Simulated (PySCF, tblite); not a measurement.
# C₄H₁₃GeNSi: geometry, infrared bands and NMR shifts

What infrared bands and NMR shifts should C₄H₁₃GeNSi (`CC[C@@H]1[CH2][GeH2][Si@H]1N`) show?

The runs use tblite 0.8.0 and PySCF 2.14.0, with density-fitted response routines of our own; the level of theory stands in each step. All values are computed, except where a source is named. Atoms count from 0, in the outputs and in this text.

### 1 The starting structure

20 atoms, charge 0, multiplicity 1; geometry from: force field or distance geometry start.

Bonds of the start (Å): C0–C1 1.52, C1–C2 1.56, C2–C3 1.55, C3–Ge4 1.95, Ge4–Si5 2.27, Si5–N6 1.79, Si5–C2 1.86, C0–H7 1.11, C0–H8 1.11, C0–H9 1.12, C1–H10 1.10, C1–H11 1.11, C2–H12 1.11, C3–H13 1.10, C3–H14 1.12, Ge4–H15 1.55, Ge4–H16 1.56, Si5–H17 1.47, N6–H18 1.04, N6–H19 1.05.

### 2 Geometry optimisation with GFN2-xTB

What the job is given:

```
{"job": {"kind": "relax", "xc": "GFN2-xTB", "basis": "xTB"}, "charge": 0, "multiplicity": 1}
C     -2.754600    -0.147000    -0.174600
C     -1.442800    -0.199800    -0.940300
C     -0.232500    -0.311500     0.031700
C      0.063800     1.020000     0.775200
Ge     1.886700     1.404700     0.196300
Si     1.363700    -0.508600    -0.910500
N      2.322800    -1.890000    -0.300800
H     -2.882300    -1.045600     0.460800
H     -3.597400    -0.102100    -0.898200
H     -2.810900     0.757200     0.475600
H     -1.343700     0.693800    -1.578800
H     -1.459800    -1.102800    -1.587900
H     -0.370500    -1.154200     0.747000
H     -0.605600     1.845700     0.492300
H      0.040600     0.865900     1.885100
H      2.937800     1.202100     1.319800
H      1.959200     2.647800    -0.737300
H      1.277300    -0.405500    -2.371400
H      3.303600    -1.742900    -0.614300
H      2.339200    -1.816700     0.750800
```

On the command line:

```sh
$ OMP_NUM_THREADS=1 python probes_run.py task.json out
```

The driver reads the jobs from task.json and runs them one after another.

The program printed:

```text
step      E/eV     max force
  0    -591.16784    2.252
  1    -591.37792    0.773
  2    -591.46429    0.663
  3    -591.51823    0.641
  4    -591.59711    0.574
  5    -591.64562    0.547
  6    -591.69524    0.539
  7    -591.73828    0.499
  8    -591.77453    0.425
  9    -591.80096    0.334
 10    -591.81982    0.326
 11    -591.83307    0.348
 12    -591.84397    0.287
 13    -591.85358    0.257
 14    -591.86218    0.201
 15    -591.86951    0.209
 16    -591.87521    0.178
 17    -591.87954    0.134
 18    -591.88330    0.143
 19    -591.88689    0.129
 20    -591.88988    0.112
 21    -591.89219    0.092
 22    -591.89422    0.098
 23    -591.89621    0.090
 24    -591.89801    0.081
 25    -591.89948    0.082
 26    -591.90074    0.089
 27    -591.90207    0.088
 28    -591.90364    0.087
 29    -591.90525    0.096
 30    -591.90657    0.073
 31    -591.90760    0.074
 32    -591.90859    0.095
 33    -591.90975    0.108
 34    -591.91107    0.094
 35    -591.91232    0.096
 36    -591.91336    0.084
 37    -591.91429    0.085
 38    -591.91527    0.102
 39    -591.91624    0.090
 40    -591.91713    0.074
 41    -591.91797    0.063
 42    -591.91877    0.066
 43    -591.91950    0.067
 44    -591.92007    0.047
 45    -591.92049    0.042
 46    -591.92087    0.052
 47    -591.92124    0.051
 48    -591.92159    0.052
 49    -591.92192    0.042
 50    -591.92226    0.035
 51    -591.92245    0.032
 52    -591.92261    0.030
 53    -591.92272    0.032
 54    -591.92285    0.035
 55    -591.92304    0.046
 56    -591.92327    0.044
 57    -591.92346    0.032
 58    -591.92360    0.026
 59    -591.92374    0.031
 60    -591.92391    0.045
 61    -591.92408    0.040
 62    -591.92422    0.020
 63    -591.92434    0.025
 64    -591.92447    0.030
 65    -591.92464    0.042
 66    -591.92480    0.037
 67    -591.92494    0.029
 68    -591.92505    0.027
 69    -591.92517    0.026
 70    -591.92527    0.024
 71    -591.92534    0.017
 72    -591.92540    0.016
 73    -591.92547    0.025
 74    -591.92555    0.028
 75    -591.92562    0.020
 76    -591.92568    0.020
 77    -591.92574    0.019
 78    -591.92583    0.032
 79    -591.92595    0.039
 80    -591.92610    0.034
 81    -591.92625    0.028
 82    -591.92643    0.030
 83    -591.92667    0.045
 84    -591.92700    0.053
 85    -591.92735    0.040
 86    -591.92764    0.039
 87    -591.92788    0.036
 88    -591.92813    0.040
 89    -591.92847    0.044
 90    -591.92893    0.043
 91    -591.92949    0.060
 92    -591.93016    0.062
 93    -591.93084    0.082
 94    -591.93169    0.115
 95    -591.93291    0.097
 96    -591.93513    0.084
 97    -591.93630    0.098
 98    -591.93824    0.119
 99    -591.93781    0.204
100    -591.94014    0.086
101    -591.94075    0.066
102    -591.94149    0.056
103    -591.94278    0.095
104    -591.94409    0.127
105    -591.94638    0.117
106    -591.94848    0.085
107    -591.94931    0.091
108    -591.95038    0.055
109    -591.95089    0.051
110    -591.95205    0.065
111    -591.95312    0.100
112    -591.95429    0.093
113    -591.95527    0.077
114    -591.95612    0.055
115    -591.95681    0.057
116    -591.95742    0.063
117    -591.95792    0.043
118    -591.95835    0.058
119    -591.95882    0.046
120    -591.95935    0.059
121    -591.95983    0.047
122    -591.96013    0.042
123    -591.96041    0.035
124    -591.96066    0.032
125    -591.96090    0.033
126    -591.96107    0.022
127    -591.96117    0.019
128    -591.96122    0.014
129    -591.96125    0.016
130    -591.96128    0.015
131    -591.96132    0.016
132    -591.96135    0.015
133    -591.96138    0.012
134    -591.96140    0.009
```

Step by step: (not every step is listed)

```csv
step,energy from step 0 (eV),largest force (eV/Å)
0,0.0000,2.2517
1,-0.2101,0.7734
2,-0.2965,0.6629
3,-0.3504,0.6409
4,-0.4293,0.5741
5,-0.4778,0.5470
6,-0.5274,0.5393
7,-0.5704,0.4990
8,-0.6067,0.4246
20,-0.7220,0.1117
32,-0.7408,0.0955
44,-0.7522,0.0471
56,-0.7554,0.0435
68,-0.7572,0.0266
80,-0.7583,0.0342
92,-0.7623,0.0618
104,-0.7763,0.1266
116,-0.7896,0.0627
128,-0.7934,0.0136
129,-0.7934,0.0157
130,-0.7934,0.0154
131,-0.7935,0.0158
132,-0.7935,0.0146
133,-0.7935,0.0124
134,-0.7936,0.0091
```

Close pairs (by a distance rule), those that changed most:

```csv
bond,before (Å),after (Å),change (Å)
Ge4–Si5,2.271,2.374,+0.103
Si5–N6,1.789,1.721,-0.067
C2–Si5,1.864,1.921,+0.057
C3–Ge4,1.951,2.002,+0.051
N6–H19,1.054,1.007,-0.047
N6–H18,1.040,1.006,-0.034
C1–C2,1.556,1.523,-0.034
Ge4–H16,1.556,1.523,-0.033
```

The final coordinates are the input of the step that follows.

### 3 Infrared spectrum with GFN2-xTB

What the job is given:

```
{"job": {"kind": "ir", "xc": "GFN2-xTB", "basis": "xTB"}, "charge": 0, "multiplicity": 1}
C     -2.685255    -0.270819    -0.000614
C     -1.406283    -0.405967    -0.820901
C     -0.151523    -0.131721    -0.002905
C     -0.018846     1.328706     0.484318
Ge     1.973482     1.515568     0.440226
Si     1.529533    -0.396648    -0.894770
N      2.138918    -1.987559    -0.648229
H     -2.677933    -0.972765     0.831349
H     -3.558549    -0.476907    -0.616110
H     -2.779129     0.735520     0.400591
H     -1.444071     0.288177    -1.665127
H     -1.350677    -1.418860    -1.229408
H     -0.176507    -0.788072     0.874713
H     -0.465232     1.998497    -0.255003
H     -0.539610     1.509996     1.423156
H      2.541208     1.400039     1.848875
H      2.410110     2.924757     0.061125
H      1.547136    -0.189157    -2.343465
H      2.960693    -2.279401    -1.149590
H      2.147386    -2.372704     0.282372
```

The program printed:

```text
mode    cm-1     km/mol
  1      65.9      0.29
  2      84.5      0.12
  3     112.3      2.82
  4     150.9      0.31
  5     177.7      5.74
  6     208.1     14.40
  7     224.1      3.59
  8     260.7      3.86
  9     295.3      7.35
 10     337.4      4.94
 11     364.9      1.81
 12     392.9      9.62
 13     482.3    538.09
 14     502.4     28.43
 15     505.0      1.87
 16     585.4     71.17
 17     637.2    164.92
 18     650.0    125.49
 19     691.4     25.45
 20     769.5     61.54
 21     805.8     84.54
 22     820.2      7.89
 23     853.7    351.12
 24     906.0    133.90
 25     949.9      9.57
 26     991.7      8.69
 27    1032.6     12.81
 28    1066.4     13.81
 29    1118.8      3.76
 30    1136.0      3.30
 31    1200.5      3.11
 32    1227.4      0.31
 33    1261.3      1.10
 34    1298.4      0.36
 35    1351.1      6.95
 36    1412.4      1.68
 37    1483.2      0.19
 38    1497.5      0.49
 39    1506.7      1.18
 40    1508.9      1.22
 41    1513.4     53.96
 42    1777.7    541.66
 43    1866.7    699.25
 44    2220.6    375.23
 45    2903.9     40.27
 46    2940.9     28.03
 47    2948.8     85.32
 48    2963.1     42.05
 49    2986.7     46.59
 50    3021.9     57.72
 51    3025.9     54.91
 52    3038.9     33.16
 53    3473.4      9.06
 54    3513.3      1.12
```

The strongest bands and the atoms that carry them (share of the mass-weighted mode):

```csv
cm⁻¹,km/mol,atoms
482,538.1,"H17 25 %, H15 20 %, H16 17 %, H18 11 %"
637,164.9,"C3 38 %, H17 21 %"
650,125.5,H17 58 %
854,351.1,"H15 47 %, H16 44 %"
906,133.9,"N6 42 %, Si5 38 %"
1778,541.7,"H16 54 %, H15 45 %"
1867,699.2,"H15 54 %, H16 45 %"
2221,375.2,H17 97 %
```

### 4 NMR shieldings: PBE0/pcSseg-1

Settings changed since step 3:

```diff
@@ -1,2 +1,2 @@
-{"job": {"kind": "ir", "xc": "GFN2-xTB", "basis": "xTB"}, "charge": 0, "multiplicity": 1}
+{"job": {"kind": "nmr", "xc": "PBE0", "basis": "pcSseg-1"}, "charge": 0, "multiplicity": 1}
 C     -2.685255    -0.270819    -0.000614
```

Level: GIAO PBE0/pcSseg-1 NMR shielding, non-relativistic, gas phase.

The program printed:

```text
coarse grid: 71808 points
cycle   1  E = -2580.4983004789  dE = -8.378e-02  |g| = 9.831e-01  |ddm| = 4.085e+00
cycle   2  E = -2580.4084400777  dE =  8.986e-02  |g| = 1.115e+00  |ddm| = 1.441e+00
cycle   3  E = -2580.6037780260  dE = -1.953e-01  |g| = 1.429e-01  |ddm| = 1.066e+00
cycle   4  E = -2580.6087625036  dE = -4.984e-03  |g| = 4.220e-02  |ddm| = 2.052e-01
cycle   5  E = -2580.6090866640  dE = -3.242e-04  |g| = 8.683e-03  |ddm| = 4.164e-02
cycle   6  E = -2580.6091030048  dE = -1.634e-05  |g| = 1.460e-03  |ddm| = 1.157e-02
cycle   7  E = -2580.6091035686  dE = -5.638e-07  |g| = 4.361e-04  |ddm| = 2.225e-03
final grid: 150624 points
cycle   8  E = -2580.6090268808  dE = -9.419e-08  |g| = 4.804e-04  |ddm| = 2.712e-03
cycle   9  E = -2580.6090268590  dE =  2.186e-08  |g| = 5.739e-04  |ddm| = 8.964e-04
cycle  10  E = -2580.6090269351  dE = -7.616e-08  |g| = 4.209e-05  |ddm| = 4.963e-04
cycle  11  E = -2580.6090269355  dE = -3.574e-10  |g| = 1.173e-05  |ddm| = 4.994e-05
converged SCF energy = -2580.6090269355

GIAO shielding tensors (ppm)
atom      isotropic    diamagn.    paramagn.     s11        s22        s33       span
  0 C      170.457     246.658     -76.201    152.357    171.573    187.441     35.084
  1 C      153.151     245.820     -92.668    143.707    146.173    169.574     25.867
  2 C      143.326     253.906    -110.580    111.815    150.609    167.555     55.741
  3 C      173.528     250.651     -77.124    155.545    171.915    193.124     37.579
  4 Ge    1550.814    2760.352   -1209.539   1415.210   1506.212   1731.019    315.809
  5 Si     344.977     879.909    -534.932    295.404    337.570    401.958    106.554
  6 N      243.388     315.315     -71.927    218.134    241.138    270.892     52.758
  7 H       31.090      30.146       0.943     26.840     29.150     37.278     10.439
  8 H       30.558      27.863       2.695     25.745     27.538     38.390     12.645
  9 H       30.342      30.390      -0.048     25.402     30.731     34.894      9.493
 10 H       30.407      31.946      -1.539     25.694     30.789     34.738      9.044
 11 H       29.848      31.222      -1.374     23.960     29.948     35.636     11.676
 12 H       30.001      35.448      -5.446     27.506     29.923     32.575      5.068
 13 H       31.169      32.854      -1.685     26.376     30.756     36.375      9.999
 14 H       29.983      32.432      -2.448     24.494     28.715     36.741     12.247
 15 H       27.400      30.775      -3.375     21.640     22.597     37.964     16.324
 16 H       27.239      30.012      -2.773     20.582     22.015     39.120     18.538
 17 H       26.415      29.536      -3.121     23.666     25.260     30.318      6.652
 18 H       31.179      27.890       3.290     23.644     26.444     43.450     19.807
 19 H       31.060      31.574      -0.514     23.719     29.173     40.288     16.570
```

It took 2.4 min on 1 thread of Intel Xeon at 2.50GHz, shared host; peak memory 0.96 GiB.

Shifts follow as δ = σ(reference) − σ, with reference shieldings (ppm) from runs at the same level and on the same kind of geometry: 1H TMS 31.72, 13C TMS 186.9, 29Si TMS 349.2, 15N NH3 267.7, 73Ge GeMe4 1331. The references are single molecules in the gas phase, so shifts against H2O, NH3, PH3, H3PO4 or CFCl3 are not on the usual liquid scales and can be off by tens of ppm. Atoms listed in one row are averaged.

```csv
atoms,environment,σ (ppm),δ (ppm)
C2,sp3 CH bonded to Si,143.3,43.6
C1,sp3 CH2,153.2,33.8
C0,methyl carbon,170.5,16.5
C3,sp3 CH2 bonded to Ge,173.5,13.4
H17,"hydrogen on a silicon bonded to C, Ge, N, in a 4-membered ring",26.41,5.30
H16,"hydrogen on a germanium bonded to C, Si, in a 4-membered ring",27.24,4.48
H15,"hydrogen on a germanium bonded to C, Si, in a 4-membered ring",27.40,4.32
H11,hydrogen on an sp3 CH2,29.85,1.87
H14,hydrogen on an sp3 CH2 bonded to Ge,29.98,1.73
H12,hydrogen on an sp3 CH bonded to Si,30.00,1.72
H10,hydrogen on an sp3 CH2,30.41,1.31
"H7, H8, H9",hydrogen on a methyl carbon,30.66,1.05
"H18, H19",hydrogen on a nitrogen bonded to Si,31.12,0.60
H13,hydrogen on an sp3 CH2 bonded to Ge,31.17,0.55
Ge4,"germanium bonded to C, Si, 2 H, in a 4-membered ring",1551,-220
Si5,"silicon bonded to C, Ge, N, H, in a 4-membered ring",345.0,4.2
N6,"nitrogen bonded to Si, 2 H",243.4,24.3
```

Charges from the same density, by scheme (e):

```csv
atoms,Mulliken,IAO,Hirshfeld,ESP fit
C0,-0.25,-0.42,-0.12,-0.24
C1,-0.21,-0.24,-0.07,0.02
C2,-0.57,-0.37,-0.11,-0.03
C3,-0.39,-0.49,-0.16,-0.30
Ge4,-0.09,0.23,0.19,-0.08
Si5,0.88,0.79,0.31,0.43
N6,-0.61,-0.82,-0.31,-0.97
```

Mayer bond orders: C0–C1 1.05, C1–C2 1.02, C2–C3 0.95, C3–Ge4 0.94, Ge4–Si5 0.79, Si5–N6 1.07, Si5–C2 0.86.

Ring of atoms C2, C3, Ge4, Si5: NICS(0) -1.3, NICS(1) -1.9, NICS(1)zz 4.1 ppm (means of both faces).

### 5 Outcome

| quantity | value |
| --- | --- |
| strongest single infrared mode (GFN2-xTB) | 1867 cm⁻¹, 699 km/mol |
| zero-point energy (GFN2-xTB) | 98.8 kcal/mol |
| 13C shifts against TMS (PBE0/pcSseg-1) | 43.6, 33.8, 16.5, 13.4 ppm |
| 1H shifts against TMS (PBE0/pcSseg-1, means over atoms taken as alike) | 5.30, 4.48, 4.32, 1.87, 1.73, 1.72, 1.31, 1.05, 0.60, 0.55 ppm |
| 73Ge shifts against GeMe4 (PBE0/pcSseg-1) | -220 ppm |
| 29Si shifts against TMS (PBE0/pcSseg-1) | 4.2 ppm |
| 15N shifts against NH3 (PBE0/pcSseg-1) | 24.3 ppm |

In words: Relaxing lowered the energy by 0.794 eV in 134 steps; the close pair that moved most is Ge4–Si5, from 2.271 to 2.374 Å. All 54 modes are real, so the xTB geometry is a minimum. The strongest single mode, at 1867 cm⁻¹, moves mainly H15 and H16. GFN2-xTB is a fitted tight-binding method: band positions and strengths are rough. Its intensities can rank the bands wrongly. At PBE0/pcSseg-1: Shielding is most anisotropic at Ge4 (span 316 ppm, paramagnetic term -1210 ppm). Spin-orbit coupling is left out, which matters for shieldings and couplings at and beside the heavy atoms.
